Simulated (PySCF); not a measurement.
# C₆H₇FO: runs on many settings, part 2 of 2

PySCF 2.14.0. Atoms count from 0. The steps go on from the part before.

### 6 Spin-spin couplings: PBE0/def2-SVPD

The job: settings as JSON, then the geometry in Å.

```
{"job": {"kind": "j", "xc": "PBE0", "basis": "def2-SVPD", "scf": {"conv": 1e-07}}, "charge": 0, "multiplicity": 1}
C     -1.945934     1.596433    -0.368201
C     -1.843969     0.463054     0.314049
C     -0.608109    -0.303823     0.444688
C     -0.546055    -1.443651     1.137487
O      0.458017     0.287874    -0.180452
C      1.542762    -0.448530    -0.505398
C      2.717750     0.088878    -0.808235
F      2.952352     1.411909    -0.758049
H     -1.097232     2.023233    -0.874497
H     -2.876023     2.133164    -0.436554
H     -2.695445     0.038540     0.825965
H      0.363964    -1.997606     1.282599
H     -1.429433    -1.840823     1.599877
H      1.426679    -1.523300    -0.567649
H      3.576261    -0.477364    -1.127540
```

With the program's defaults for keys left out, this is: PBE0/def2-SVPD indirect spin-spin coupling, non-relativistic, gas phase.

What it wrote:

```text
final grid: 127664 points
cycle   1  E = -407.0263141619  dE =  1.171e+00  |g| = 5.802e-01  |ddm| = 6.792e+00
cycle   2  E = -406.9811703983  dE =  4.514e-02  |g| = 7.798e-01  |ddm| = 1.831e+00
cycle   3  E = -407.0918904893  dE = -1.107e-01  |g| = 1.134e-01  |ddm| = 9.896e-01
cycle   4  E = -407.0940574956  dE = -2.167e-03  |g| = 4.376e-02  |ddm| = 2.243e-01
cycle   5  E = -407.0944546202  dE = -3.971e-04  |g| = 1.777e-02  |ddm| = 8.367e-02
cycle   6  E = -407.0945337265  dE = -7.911e-05  |g| = 3.752e-03  |ddm| = 3.477e-02
cycle   7  E = -407.0945370161  dE = -3.290e-06  |g| = 6.823e-04  |ddm| = 7.308e-03
cycle   8  E = -407.0945371102  dE = -9.409e-08  |g| = 2.152e-04  |ddm| = 1.315e-03
converged SCF energy = -407.0945371102

Indirect spin-spin couplings (Hz)
  i      j    bonds     total        FC       PSO       DSO        SD
  0 C    1 C    1    180.857   189.320    -8.625     0.163         -
  0 C    2 C    2    -14.372   -14.483     0.123    -0.012         -
  0 C    3 C    3     14.840    14.383     0.554    -0.096         -
  0 C    4 O    3     -6.072    -6.059     0.013    -0.026         -
  0 C    6 C    5     -0.166    -0.139     0.009    -0.036         -
  0 C    7 F    6     -0.394    -0.183    -0.093    -0.033    -0.085
  0 C    8 H    1    205.319   204.665    -0.045     0.700         -
  0 C    9 H    1    201.440   200.734     0.093     0.613         -
  0 C   10 H    2     -8.841    -7.088    -1.224    -0.528         -
  0 C   11 H    4     -1.193    -1.154     0.343    -0.382         -
  0 C   12 H    4     -2.127    -2.138     0.308    -0.298         -
  1 C    2 C    1    147.803   149.929    -2.423     0.298         -
  1 C    3 C    2      1.110     1.098     0.033    -0.021         -
  1 C    4 O    2    -21.195   -21.425     0.249    -0.019         -
  1 C    5 C    3      5.888     5.873     0.093    -0.078         -
  1 C    7 F    5      0.311     0.358     0.060    -0.132     0.025
  1 C    8 H    2    -12.010   -10.155    -1.421    -0.434         -
  1 C    9 H    2     -7.026    -5.249    -1.283    -0.494         -
  1 C   10 H    1    203.295   202.269     0.093     0.933         -
  1 C   11 H    3     12.597    12.807     0.249    -0.458         -
  1 C   12 H    3      7.900     7.947    -0.131     0.084         -
  1 C   13 H    4     -0.385    -0.302     0.157    -0.239         -
  1 C   14 H    5      0.159     0.247     0.179    -0.267         -
  2 C    3 C    1    197.414   204.812    -7.638     0.241         -
  2 C    4 O    1     17.687    15.112     2.751    -0.177         -
  2 C    5 C    2     -3.676    -3.357    -0.305    -0.014         -
  2 C    6 C    3      7.333     7.215     0.196    -0.078         -
  2 C    7 F    4     -1.996    -1.400     0.006    -0.217    -0.386
  2 C    8 H    3     11.565    11.629    -0.119     0.055         -
  2 C    9 H    3     15.365    15.536     0.240    -0.411         -
  2 C   10 H    2      5.528     6.003    -0.415    -0.059         -
  2 C   11 H    2    -11.565    -9.961    -1.282    -0.321         -
  2 C   12 H    2     -1.846    -0.248    -1.314    -0.283         -
  2 C   13 H    3      4.313     4.475    -0.293     0.131         -
  2 C   14 H    4      0.686     0.805     0.212    -0.332         -
  3 C    4 O    2      0.605    -1.095     1.678     0.022         -
  3 C    5 C    3      6.972     7.041    -0.095     0.026         -
  3 C    6 C    4      0.932     0.987    -0.009    -0.046         -
  3 C    7 F    5      1.993     1.974     0.293    -0.198    -0.076
  3 C    8 H    4     -3.754    -3.734     0.325    -0.345         -
  3 C    9 H    4     -3.240    -3.255     0.360    -0.345         -
  3 C   10 H    3      4.076     4.218    -0.174     0.032         -
  3 C   11 H    1    195.779   194.571     0.441     0.766         -
  3 C   12 H    1    208.262   207.147     0.388     0.727         -
  3 C   13 H    4      0.428     0.371    -0.242     0.299         -
  3 C   14 H    5     -0.557    -0.479     0.113    -0.191         -
  4 O    5 C    1     14.391    12.023     2.532    -0.164         -
  4 O    6 C    2    -13.741   -14.602     0.860     0.001         -
  4 O    7 F    3     -1.628    -3.865     4.818    -0.056    -2.526
  4 O    8 H    4     -0.247    -0.102     0.148    -0.292         -
  4 O    9 H    4     -0.320    -0.324    -0.147     0.151         -
  4 O   10 H    3     -7.680    -7.938     0.017     0.241         -
  4 O   11 H    3     -2.491    -2.831     0.313     0.028         -
  4 O   12 H    3     -4.097    -4.719     0.347     0.276         -
  4 O   13 H    2     -2.069    -2.085    -0.131     0.148         -
  4 O   14 H    3     -5.445    -5.848     0.133     0.270         -
  5 C    6 C    1    230.291   237.464    -7.453     0.279         -
  5 C    7 F    2     45.167    55.989   -21.447    -0.186    10.811
  5 C   10 H    4      1.197     1.319     0.230    -0.352         -
  5 C   11 H    4      0.536     0.430    -0.280     0.386         -
  5 C   12 H    4      0.544     0.666     0.194    -0.316         -
  5 C   13 H    1    222.937   221.942    -0.192     1.187         -
  5 C   14 H    2     17.883    18.898    -0.646    -0.369         -
  6 C    7 F    1   -423.644  -422.718    -0.747     0.801    -0.981
  6 C   11 H    5     -0.488    -0.541     0.072    -0.019         -
  6 C   12 H    5     -0.654    -0.584     0.211    -0.281         -
  6 C   13 H    2     12.286    13.361    -0.819    -0.256         -
  6 C   14 H    1    250.658   250.040    -0.442     1.060         -
  7 F    9 H    7     -0.165     0.094     0.267    -0.493    -0.033
  7 F   10 H    6     -0.488    -0.100     0.495    -0.823    -0.059
  7 F   12 H    6     -0.690    -0.246     0.658    -0.933    -0.168
  7 F   13 H    3     21.178    27.038    -4.684    -2.213     1.037
  7 F   14 H    2     93.370    90.766     6.495    -1.676    -2.215
  8 H    9 H    2     -5.332    -4.566     2.638    -3.404         -
  8 H   10 H    3     12.956    14.390     1.762    -3.196         -
  8 H   11 H    5      0.882     1.218     0.894    -1.230         -
  8 H   12 H    5      0.747     1.113     0.958    -1.324         -
  8 H   13 H    6     -0.187     0.040     0.662    -0.889         -
  8 H   14 H    7     -0.258    -0.039     0.488    -0.708         -
  9 H   10 H    3      9.415     9.821     0.271    -0.677         -
  9 H   11 H    5      1.387     1.766     0.997    -1.376         -
  9 H   12 H    5      1.090     1.310     0.679    -0.900         -
  9 H   13 H    6     -0.275     0.044     0.802    -1.120         -
  9 H   14 H    7     -0.308    -0.045     0.652    -0.915         -
 10 H   11 H    4     -0.621    -0.100     1.103    -1.623         -
 10 H   13 H    5     -0.313    -0.025     0.729    -1.018         -
 11 H   12 H    2     -7.997    -7.382     2.646    -3.260         -
 11 H   13 H    5      0.258    -0.536    -1.950     2.744         -
 11 H   14 H    6      0.226     0.280     0.126    -0.180         -
 12 H   13 H    5     -0.485    -0.222     0.626    -0.889         -
 13 H   14 H    3      3.419     3.539     0.205    -0.325         -
```

Wall time 42 s (1 thread of Intel Xeon Platinum 8488C, shared host); peak memory 0.97 GiB.

This basis has no tight s functions, so the Fermi-contact terms are rough.


| pair | bonds | J (Hz) | Fermi contact (Hz) | dihedral (°) |
| --- | --- | --- | --- | --- |
| C6–F7 | 1 | -423.6 | -422.7 | – |
| C6–H14 | 1 | 250.7 | 250.0 | – |
| C5–C6 | 1 | 230.3 | 237.5 | – |
| C5–H13 | 1 | 222.9 | 221.9 | – |
| C3–H12 | 1 | 208.3 | 207.1 | – |
| C0–H8 | 1 | 205.3 | 204.7 | – |
| C1–H10 | 1 | 203.3 | 202.3 | – |
| C0–H9 | 1 | 201.4 | 200.7 | – |
| C2–C3 | 1 | 197.4 | 204.8 | – |
| F7–H14 | 2 | 93.4 | 90.8 | – |
| C5–F7 | 2 | 45.2 | 56.0 | – |
| C1–O4 | 2 | -21.2 | -21.4 | – |
| C5–H14 | 2 | 17.9 | 18.9 | – |
| C0–C2 | 2 | -14.4 | -14.5 | – |
| O4–C6 | 2 | -13.7 | -14.6 | – |
| C6–H13 | 2 | 12.3 | 13.4 | – |
| C1–H8 | 2 | -12.0 | -10.2 | – |
| C2–H11 | 2 | -11.6 | -10.0 | – |
| F7–H13 | 3 | 21.2 | 27.0 | -180 |
| C2–H9 | 3 | 15.4 | 15.5 | -180 |
| C0–C3 | 3 | 14.8 | 14.4 | -180 |
| H8–H10 | 3 | 13.0 | 14.4 | 180 |
| C1–H11 | 3 | 12.6 | 12.8 | -177 |
| C2–H8 | 3 | 11.6 | 11.6 | 0 |
| H9–H10 | 3 | 9.4 | 9.8 | 0 |
| C1–H12 | 3 | 7.9 | 7.9 | 2 |
| O4–H10 | 3 | -7.7 | -7.9 | -178 |
| C3–H8 | 4 | -3.8 | -3.7 | – |
| C3–H9 | 4 | -3.2 | -3.3 | – |
| C0–H12 | 4 | -2.1 | -2.1 | – |
| C2–F7 | 4 | -2.0 | -1.4 | – |
| C5–H10 | 4 | 1.2 | 1.3 | – |
| C0–H11 | 4 | -1.2 | -1.2 | – |

The spin-dipole term was solved for some atoms only; pairs without it lack that part.

The response was solved for the nuclei of C, F, H alone, so couplings that need other nuclei can be missing.

Quadrupole couplings from the field gradients of the same density:

| atom | isotope | eQq/h (MHz) | η |
| --- | --- | --- | --- |
| O4 | 17O | -10.4 | 0.48 |

Shifts (PBE0/pcSseg-1, unscaled) and these couplings together give the proton spectrum at 400 MHz below.

¹H NMR δ 6.55 (dd, J = 93.4, 3.4 Hz, 1H), 6.36 (m, 1H), 6.25 (m, 1H), 6.02 (dd, J = 21.2, 3.4 Hz, 1H), 5.61 (m, 1H), 4.53 (m, 1H), 4.48 (m, 1H).

### 7 Results

This closing draws on all 2 parts.

| quantity | value |
| --- | --- |
| ¹³C shifts against TMS (PBE0/pcSseg-1) | 165.8, 145.8, 139.5, 132.4, 124.7, 94.9 ppm |
| ¹H shifts against TMS (PBE0/pcSseg-1) | 6.55, 6.36, 6.25, 6.02, 5.61, 4.53, 4.48 ppm |
| ¹⁷O shifts against H2O (PBE0/pcSseg-1) | 158.7 ppm |
| ¹⁹F shifts against CFCl3 (PBE0/pcSseg-1) | -158.5 ppm |
| surface potential, least and greatest | -1.05 V and 1.28 V |
| lowest singlet (PBE0/def2-SVPD) | 4.96 eV (250 nm), f = 0.099 |
| brightest single state of those computed | state 2, 5.87 eV, f = 0.404 |
| lowest triplet | 3.21 eV |
| largest coupling of the table (PBE0/def2-SVPD) | ¹J(C,F) C6–F7, -423.6 Hz |
| property runs in this session | 5, of which 0 failed and 2 gave unsound results |

Single values in the summary come from the first run of each kind that ended normally (PBE0/pcSseg-1; PBE0/def2-SVPD; PBE0/def2-SVPD), which need not be the best level. At PBE0/pcSseg-1: The widest tensor belongs to C0: span 226 ppm, with a paramagnetic part of -192 ppm. By nearest atom (PBE0/pcSseg-1), the HOMO sits on C3 23 %; O4 17 % and the LUMO on C0, C3 about 20 % each; C1, C2 about 14 % each. The lowest singlet, at 4.96 eV, is HOMO→LUMO 0.81, HOMO−1→LUMO 0.17 and is bright; of the 6 states computed, the strongest absorption comes from state 2 at 5.87 eV. The lowest triplet lies 1.75 eV below the lowest singlet (triplets in Tamm-Dancoff, singlets in full TDDFT). In the run at PBE0/def2-SVPD, the largest coupling of the table is C6–F7, -423.6 Hz, of which the Fermi-contact term gives -422.7 Hz. Couplings across rotatable bonds belong to this one conformer; where others are populated, the observed values are averages. Couplings from bases without tight functions are rough.
